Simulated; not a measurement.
**Cu on a two-dimensional sheet of GaP of the honeycomb type: a line through a two-coordinate scan**

How does the energy of Cu on a two-dimensional sheet of GaP of the honeycomb type (2 atoms of substrate and one adsorbate in a 1 × 1 cell) vary with position of Cu3 along the long diagonal of the hexagonal surface cell, from above Ga1, at height of Cu3 above the plane of Ga1 = 3.59 Å?

Computed with an electronic-structure code (DFT PBE+D3(BJ), scalar-relativistic, plane waves, PAW, unless a step's input says otherwise).

20 further runs of the same task are left out: 20 set aside as unsound or not needed. Runs told in other sessions of the task aren't counted.

## 1. Starting point

The structure is trigonal, space group P3m1 (No. 156). Conventional cell: a = 3.881 Å, b = 3.881 Å, c = 17.397 Å, α = 90.00°, β = 90.00°, γ = 120.00°. Ga (site symmetry 3m) has 3 P at 2.28 Å in its first shell of neighbours. P (site symmetry 3m) has 3 Ga at 2.28 Å in its first shell of neighbours. Cu (site symmetry 3m) is surrounded by 1 Ga at 3.59 Å and 6 Cu at 3.88 Å.

As a file:

```
CELL_PARAMETERS angstrom
3.88121 0.00000 0.00000
-1.94060 3.36122 0.00000
0.00000 0.00000 17.39681
ATOMIC_POSITIONS crystal
Ga 0.33333 0.66667 0.25274
P 0.66667 0.33333 0.22993
Cu 0.33333 0.66667 0.45910
```

This is the geometry of the first run shown, built on a cell relaxed beforehand with the same method.

## 2. The scan

Atoms count from 1 in the order of the input.

Cu is moved along a line over the surface and along the normal, above a rigid substrate.

The axes are (1) position of Cu3 along the long diagonal of the hexagonal surface cell, from above Ga1: 9 values from 0.00 to 5.98 Å, periodic; (2) height of Cu3 above the plane of Ga1: 8 values from 0.75 to 4.29 Å.

Nothing else is relaxed. Points are written as (first, second).

## 3. Point (0.00 Å, 3.59 Å)

A dipole layer in the vacuum cancels the field that periodic copies would set up if the slab's two faces differ.

File input.yaml:

```yaml
crystal:
  lattice:
    - [3.881207887, 0.0, 0.0]
    - [-1.9406039435, 3.3612246275, 0.0]
    - [0.0, 0.0, 17.3968054408]
  atoms:
    - { symbol: Ga, position: [0.3333333333, 0.6666666667, 0.2527363691] }
    - { symbol: P, position: [0.6666666667, 0.3333333333, 0.2299272711] }
    - { symbol: Cu, position: [0.3333333333, 0.6666666667, 0.4590960949], spin: 1.0 }
basis:
  ecutwfc: 420
kpoints:
  mp_grid: { grid: [9, 9, 1] }
hamiltonian:
  xc: pbe
  pseudopotentials: { kind: paw, paw: { folder: soft_1 } }
  dispersion: d3bj
scf:
  occupations: { method: gaussian, width: 0.05 }
output:
  forces: true
  eigenvalues: true
  populations: true
  write_density: true
  write_potential: true
  elf: true
  volumetric_format: npy
magnetization:
  spin_polarized: true
efield:
  axis: 3
  dipole_correction: true
  ramp_width: 0.04
```

On the command line:

```sh
> dft run input.yaml --threads 1 --pin off --max-ram 3072MiB --backend cpu --events-out ev --progress --plain --runs-dir out
```

The log of the run (excerpt; [...] marks lines left out):

```text
Warning: RAYON_NUM_THREADS=1 ignored (pool sized by the plan → 1); use --threads N
[...]
Pseudopotentials: kind: paw
Pseudopotential: Ga, paw, valence charge 13, recommended cutoff 420 eV (normal), <dir>
Pseudopotential: P, paw, valence charge 5, recommended cutoff 420 eV (normal), <dir>
Pseudopotential: Cu, paw, valence charge 19, recommended cutoff 420 eV (normal), <dir>
Functional definition: PBE
[...]
Crystal: 3 atoms, lattice volume = 226.952 Å³
Basis set: ecut = 420 eV, 4475 PW (Γ), exchange–correlation on 54×54×240 points (8 copies of the dense FFT grid, shifted against one another)
Bands: 23, of which v1, the nominal top of the filled ones, is band 19 counted from 1 (18 counted from 0)
Symmetry: 6 space group operations
k-points: 12 of 81 (time reversal used)
[...]
Starting moments: Σ|m| = 1 μB on 1 of 3 sites
[...]
SCF iter   1: F=—  HF=-11162.251575 eV  |F-HF|=—  |Δ(HF+E_count)|=         —  Δρ=3.75e-2 (↑3.75e-2 ↓2.14e-2)  dr2=1.01e1  dr2_m=2.03e-1  M=0.702 μB ∫|m|=0.748 μB  β_m=0.30  ethr=3.10e-3  p=-0.000 e·Å  D=-1.43e-5 V/Å  ΔV_dip=0.00 eV  dr2_dipole=1.35e0  V_vac-E_F(+/−)=4.53/4.53 eV  [...]
spin=Collinear: LDOS preconditioning applied to the charge; magnetization (m = ρ↑ − ρ↓) channel mixes plain (no charge-response kernel on spin).
[...]
spin-set hold released at iteration 7 (site moments contracting): the magnetisation degrees of freedom join the quasi-Newton model from the next iteration; the mixer history was flushed
[...]
density mixer auto → msr1: a metal under ldos (density of states about μ 0.71 of a free-electron gas's, 40 screened modes)
[...]
SCF iter  20: F=-11161.697136 eV  HF=-11161.697136 eV  |F-HF|=1.31e-9  |Δ(HF+E_count)|=   1.14e-9  Δρ=4.74e-7 (↑4.74e-7 ↓4.31e-7)  dr2=1.17e-9  dr2_m=6.83e-12  M=-0.000 μB ∫|m|=0.000 μB  ethr=1.00e-12  p=0.031 e·Å  D=2.49e-2 V/Å  ΔV_dip=-0.43 eV  dr2_dipole=1.28e-13  [...]
WARN: the starting moments were not kept: the SCF closed with an absolute magnetisation of 1.7e-5 μB, where they sum to 1 μB in size (1 site). That is at most 0.1 of that sum. Measured as dr2_m measures the in/out step, that magnetisation stands 1.8e-11 eV from none, at or under the [...]
WARN: The output density's exchange-correlation potential varies sharply where the density is thin. Do not read a vacuum level from v_tot or v_xc, or from such a field of the output density. On a cell that repeats whose density bears no net charge and no dipole along the vacuum's axis use [...]
SCF converged after 20 iterations
Magnetization: -0.0000 μB (18.5000 up, 18.5000 down)
Absolute magnetization: 0.0000 μB (∫|ρ↑−ρ↓|, with the PAW one-centre terms)
Spin contamination: 0.0000 ħ² per cell (⟨S²⟩ above its minimum at these occupations)
Per-site moments (μB) at R_I (Å): [(9.547925880116963e-8, 0.9387173941820537), (-1.0651995606782338e-6, 0.9387173941820537), (-8.203301182122513e-6, 1.4808750002307673)]
Free energy (F): -11161.697136 eV
[...]
E sigma→0 (E₀):  -11161.696078 eV
Entropy (-TS):   -0.002115 eV (-0.705 meV/atom)
Fermi energy:    -1.465191 eV
Dipole field:    D = 0.024889 V/Å  (p = 0.031216 e·Å, saw-weighted, corrected)
Work function:   Φ+ = 4.6075 eV   Φ− = 5.0405 eV
Levels:          The Fermi level and band energies are counted from a zero that moves with the ramp; work functions are not
[...]
--- Forces (eV/Å), atoms counted from 1 ---
  atom   1  Ga     0.00000000    -0.00000000     0.29311329
  atom   2  P      0.00000000    -0.00000000    -0.02488387
  atom   3  Cu    -0.00000000    -0.00000000    -0.26821825
[...]
--- Band table (eV; the first three rows and the last of 24) ---
[... band rows left out ...]
[...]
--- Löwdin populations: 3 sites ---
  site symbol       q [e]    m [muB]
     0     Ga     12.8382     0.0000
     1      P      5.1234    -0.0000
     2     Cu     18.9456    -0.0000
  spilling = 0.002508 (of n_electrons = 37.000000)
```

Run time: 27 s. Hardware: 1 thread of Intel Xeon Platinum 8259CL at 2.50GHz (Skylake/Cascade Lake), shared host; peak memory 0.51 GiB.

From the log: work function 4.61 eV (top face), 5.04 eV (bottom face); dipole along +c 0.031 e·Å per cell.

Per atom:

```
atom  Löwdin electrons
 Ga1             12.84
  P2              5.12
 Cu3             18.95
```

Density in a lattice plane of the grid's cell (edges 3.88 and 17.40 Å, at 0.667 of the third edge), which holds Ga and Cu.

Ten even steps from ' ' (0.00 e/Å³) to '@' (49.55 e/Å³):
```
            
            
            
            
            
            
            
            
            
            
    @@      
            
            
            
    ##      
            
            
            
            
            
```
Columns run along the first of these edges and rows up along the second, over one cell in 6 and 20 even steps from the bottom left corner. Atoms in the plane (fractional): Ga at (0.33, 0.25), Cu at (0.33, 0.46).

ELF in the same plane.

Ten even steps from '0' (0.00) to '9' (0.65):
```
000000
000000
000000
000000
000000
000000
000000
001000
122211
222222
229222
122211
012100
643365
921298
933389
411146
000001
000000
000000
```
Columns run along the first of these edges and rows up along the second, over one cell in 6 and 20 even steps from the bottom left corner. Atoms in the plane (fractional): Ga at (0.33, 0.25), Cu at (0.33, 0.46).

Both are smooth fields of the valence electrons: close to the nuclei they are not physical.

Outside the cores ELF peaks at 0.92 beside P, off the lines to its neighbours, 1.0 Å from P; 0.89 on the P–Ga line, 0.8 Å from P.

## 4. Grid point (0.75 Å, 3.59 Å)

input.yaml: that of step 3 with these lines changed.

```diff
@@ -8,3 +8,3 @@
     - { symbol: P, position: [0.6666666667, 0.3333333333, 0.2299272711] }
-    - { symbol: Cu, position: [0.3333333333, 0.6666666667, 0.4590960949], spin: 1.0 }
+    - { symbol: Cu, position: [0.4444444444, 0.5555555556, 0.4590960949], spin: 1.0 }
 basis:
```

On the command line:

```sh
> dft run input.yaml --threads 1 --pin off --max-ram 3072MiB --backend cpu --events-out ev --progress --plain --runs-dir out
```

The log of the run:

```text
[... 52 lines left out ...]
SCF 1 converged in 19 iterations: F = -11161.696558 eV  dr2 = 4.85e-11
WARN: the starting moments were not kept: the SCF closed with an absolute magnetisation of 2.6e-5 μB, where they sum to 1 μB in size (1 site). That is at most 0.1 of that sum. Measured as dr2_m measures the in/out step, that magnetisation stands 4.1e-11 eV from none, at or under the dr2_threshold of 1.0e-7 eV: it is no larger than a step whose dr2_m would equal this threshold. The system may hold no moment; this SCF shows only that its start led to no more than that. To try another start: raise the starting moments (crystal.atoms[].spin, magnetization.per_species, magnetization.initial_magnetization, or on a non-collinear deck that types none of these the spinor_matrix: blocks that start its atoms; where the total moment is fixed, keep their sum and leave initial_magnetization as it is; typed ones take the place of any that the run laid by itself, positive ones on a crystal's lanthanoids without a Hubbard term where scf.initial_density.shell_occupations: [] is typed) or, if the notice of its spin-set hold's release reads "site moments contracting" or "site moments show no strong build", lengthen the hold (scf.mixing.spin_hold: { on: { confirm: 4 } }). Each may lead to a state that holds a moment. A second SCF, from the converged charge density, with the starting moments and any scf.initial_density.shell_occupations laid on it anew, would have followed, and was not run: the deck does not ask for one (magnetization.retry_lost_moments is false, the default). To let it run, set magnetization.retry_lost_moments: true and run the deck again, where that key's refused combinations let it; where memory then withholds it, that run's warning says so.
WARN: The output density's exchange-correlation potential varies sharply where the density is thin. Do not read a vacuum level from v_tot or v_xc, or from such a field of the output density. On a cell that repeats whose density bears no net charge and no dipole along the vacuum's axis use v_es (v_loc + v_h of the components); under efield.dipole_correction with no amplitude use v_es + v_field, which holds any external_charges[].barrier, or the levels of the report's work_function block, which leave it out; under a non-zero efield.amplitude the vacuum is tilted and has no level; on a cell that repeats and bears such a dipole with no correction it is tilted too, and efield.dipole_correction with no amplitude gives each side of its ramp a level where efield: is served; in a cell that repeats whose density bears a net charge (total_charge, or a fill off its count) it is curved and has none; of a slab under crystal.periodic whose density bears no net charge use v_es, which has a level on each side, short of where the two are joined; of another it falls or rises all the way out and has none; of a slab beside external_charges read slab_vacuum_level instead, which it has where they leave it neutral. The grid or the basis barely resolves most such structure, and the values can differ between equally converged runs; as a rule a tighter scf.convergence.dr2_threshold does not remove it. Where the density itself ripples (under the LDA too) a higher basis.ecutwfc lessens it. The files hold the spikes' plane waves up to the density's cutoff. Files: v_tot_of_output_density and the like, and their columns of v_z.tsv (output.write_potential); v_xc_of_output_density and the like, and their columns of v_comp_z.tsv (output.write_potential_components). Measured: with its Gaussian average of σ = 0.25 Å subtracted twice, the exchange-correlation potential is over 0.1 eV at 318 of the grid points where the equally averaged density (valence and model cores) is under 1e-3 e/Å³, and 0.350 eV at the most among them, at an averaged density of 7.9e-8 e/Å³. The input density's (outcome.potential() and, of a run that writes arrays, v_tot and v_xc) is over 0.1 eV, so measured, at 327 points of its own thin density, 0.464 eV at the most. See output.write_potential in the manual, Limitations
SCF converged after 19 iterations
Magnetization: -0.0000 μB (18.5000 up, 18.5000 down)
Absolute magnetization: 0.0000 μB (∫|ρ↑−ρ↓|, with the PAW one-centre terms)
Spin contamination: 0.0000 ħ² per cell (⟨S²⟩ above its minimum at these occupations)
Per-site moments (μB) at R_I (Å): [(1.4087734349719836e-7, 0.93871739409068), (-1.521534274544178e-6, 0.93871739409068), (-1.340265330489374e-5, 1.51258848651063)]
Free energy (F): -11161.696558 eV
Harris-Foulkes:  -11161.696558 eV  (|F-HF|=2.73e-11)
Internal energy: -11161.694448 eV  (E = F + TS)
E sigma→0 (E₀):  -11161.695503 eV
Entropy (-TS):   -0.002111 eV (-0.704 meV/atom)
Fermi energy:    -1.427566 eV
Dipole field:    D = 0.021226 V/Å  (p = 0.026622 e·Å, saw-weighted, corrected)
Work function:   Φ+ = 4.6065 eV   Φ− = 4.9758 eV
Levels:          The Fermi level and band energies are counted from a zero that moves with the ramp; work functions are not
--- Per-component energies (eV) ---
  E_band       = -887.274208
  E_kinetic    = 435.943747
  E_local      = -19201.996236  (includes V_loc(G=0)·N_el)
  E_nonlocal   = 850.346106
  E_hartree    = 9204.030188
  E_xc         = -198.021104
  E_vxc        = -196.083075  (∫ρ·V_xc dr)
  E_paw        = -4379.539610  (= ΣΔE_a)
  E_vpaw       = -1183.394559  (= ΣTr[D̂ρ^β])
  E_aug_tail   = 0.000808  (compensation charges beyond the density's cutoff)
  E_efield     = 0.000283  (sawtooth field / dipole correction)
  E_vefield    = -0.151243  (∫n·V_field dr)
  E_ewald      = 2128.074456
  E_disp       = -0.533086  (pairwise vdW)
  E_smearing   = -0.002111  (= −TS)
  E_closure    = 0.000000  (closes the sum)
  Σ components = -11161.696558   (vs F -11161.696558, Δ=0.00e0)
--- Forces (eV/Å), atoms counted from 1 ---
  atom   1  Ga     0.01847883    -0.01066876     0.27075322
  atom   2  P     -0.01989275     0.01148508    -0.00982372
  atom   3  Cu     0.00141474    -0.00081680    -0.26091777
  max |Σ_I F_I| component: 1.17e-5 eV/Å
--- Band table (eV; the first three rows and the last of 50) ---
  k-point 0 ↑: bands = ["-112.1761", "-69.6232", "-69.6112", "-69.5752", "-16.6697", "-16.5465", "-16.5457", "-16.4810", "-16.4801", "-13.2062", "-4.7187", "-3.3029", "-2.6222", "-2.6172", "-2.4998", "-2.4974", "-2.4044", "-2.3749", "-2.3743", "-0.4170", "0.9832", "2.7045", "2.7074"]
  k-point 1 ↑: bands = ["-112.1761", "-69.6232", "-69.6112", "-69.5752", "-16.6636", "-16.5487", "-16.5416", "-16.4828", "-16.4789", "-13.0793", "-4.6589", "-3.6657", "-3.1490", "-2.8551", "-2.5069", "-2.4813", "-2.4040", "-2.3870", "-2.3732", "0.3685", "1.1992", "2.6373", "2.9480"]
  k-point 2 ↑: bands = ["-112.1761", "-69.6233", "-69.6112", "-69.5752", "-16.6515", "-16.5533", "-16.5313", "-16.4876", "-16.4736", "-12.7084", "-5.6124", "-4.0189", "-3.3457", "-2.7866", "-2.4983", "-2.4425", "-2.4307", "-2.3918", "-2.3086", "0.6748", "1.4252", "2.9584", "3.4083"]
  k-point 24 ↓: bands = ["-112.1760", "-69.6234", "-69.6112", "-69.5752", "-16.6448", "-16.5510", "-16.5188", "-16.4947", "-16.4565", "-11.5987", "-8.1832", "-4.0432", "-2.8478", "-2.6635", "-2.4713", "-2.4072", "-2.4005", "-2.3373", "-1.1184", "0.0335", "0.6176", "1.2679", "3.7250"]
--- Löwdin populations: 3 sites ---
  site symbol       q [e]    m [muB]
     0     Ga     12.8304     0.0000
     1      P      5.1273    -0.0000
     2     Cu     18.9488    -0.0000
  spilling = 0.002526 (of n_electrons = 37.000000)
```

It took 57 s on 1 thread of Intel Xeon Platinum 8259CL at 2.50GHz (Skylake/Cascade Lake), shared host; peak memory 0.59 GiB.

From the log: work function 4.61 eV (top face), 4.98 eV (bottom face); dipole along +c 0.027 e·Å per cell.

Plane-averaged electrostatic potential energy of an electron across the slab, counted from the Fermi level:

(z (Å), V (eV)): (0.00, 4.98), (0.29, 4.97), (0.58, 4.97), (0.87, 4.97), (1.16, 4.96), (1.45, 4.94), (1.74, 4.90), (2.03, 4.80), (2.32, 4.58), (2.61, 4.09), (2.90, 3.00), (3.19, 0.59), (3.48, -4.33), (3.77, -8.31), (4.06, -7.88), (4.35, -5.16), (4.64, -2.49), (4.93, -1.19), (5.22, 0.41), (5.51, 2.55), (5.80, 3.57), (6.09, 4.03), (6.38, 4.13), (6.67, 3.92), (6.96, 3.25), (7.25, 1.23), (7.54, -2.57), (7.83, -5.59), (8.12, -5.75), (8.41, -2.96), (8.70, 0.86), (8.99, 3.08), (9.28, 3.85), (9.57, 4.23), (9.86, 4.42), (10.15, 4.51), (10.44, 4.56), (10.73, 4.58), (11.02, 4.60), (11.31, 4.60), (11.60, 4.60), (11.89, 4.61), (12.18, 4.61), (12.47, 4.61), (12.76, 4.61), (13.05, 4.61), (13.34, 4.61), (13.63, 4.61), (13.92, 4.61)

Site by site:

```csv
atom,Löwdin electrons
Ga1,12.83
P2,5.13
Cu3,18.95
```

The maps below are laid out on this run's own conventional cell (a, b, c = 6.722, 3.881, 17.397 Å).

Density in a lattice plane of the grid's cell (edges 6.72 and 17.40 Å, at 0.000 of the third edge), which holds Ga and P and Cu.

Values in e/Å³, 12 rows by 6 columns:
```
 0.00  0.00  0.00  0.00  0.00  0.00
 0.00  0.00  0.00  0.00  0.00  0.00
 0.00  0.00  0.00  0.00  0.00  0.00
 0.00  0.00  0.00  0.00  0.00  0.00
 0.00  0.00  0.00  0.01  0.00  0.00
 0.02  0.02  0.27  0.93  0.04  0.02
 0.02  0.02  0.27  0.91  0.04  0.02
 0.01  0.03  0.08  0.05  0.05  0.02
 0.03  0.23 44.46  0.59  0.35  0.27
 0.01  0.03  0.05  0.10  0.32  0.07
 0.00  0.00  0.00  0.00  0.00  0.00
 0.00  0.00  0.00  0.00  0.00  0.00
```
Columns run along the first of these edges and rows up along the second, over one cell in 6 and 12 even steps from the bottom left corner. Atoms in the plane (fractional): Ga at (0.33, 0.25), P at (0.67, 0.23), Cu at (0.44, 0.46).

ELF in the same plane.

Ten even steps from ' ' (0.00) to '@' (0.87):
```
                    
                    
                    
                    
                    
                    
                    
                    
      ........      
....................
........==--........
    ....::....      
      ......  ..    
  ..--::::**%%%%++..
  ..--    %%**..##::
    ::::::@@@@##%%::
        ..++@@@@##  
          ..==++::  
                    
                    
```
Columns run along the first of these edges and rows up along the second, over one cell in 10 and 20 even steps from the bottom left corner. Atoms in the plane (fractional): Ga at (0.33, 0.25), P at (0.67, 0.23), Cu at (0.44, 0.46).

Both are smooth fields of the valence electrons: close to the nuclei they are not physical.

Outside the cores ELF peaks at 0.92 beside P, off the lines to its neighbours, 1.0 Å from P; 0.89 on the P–Ga line, 0.9 Å from P.

(Part 1 of 2 ends here.)
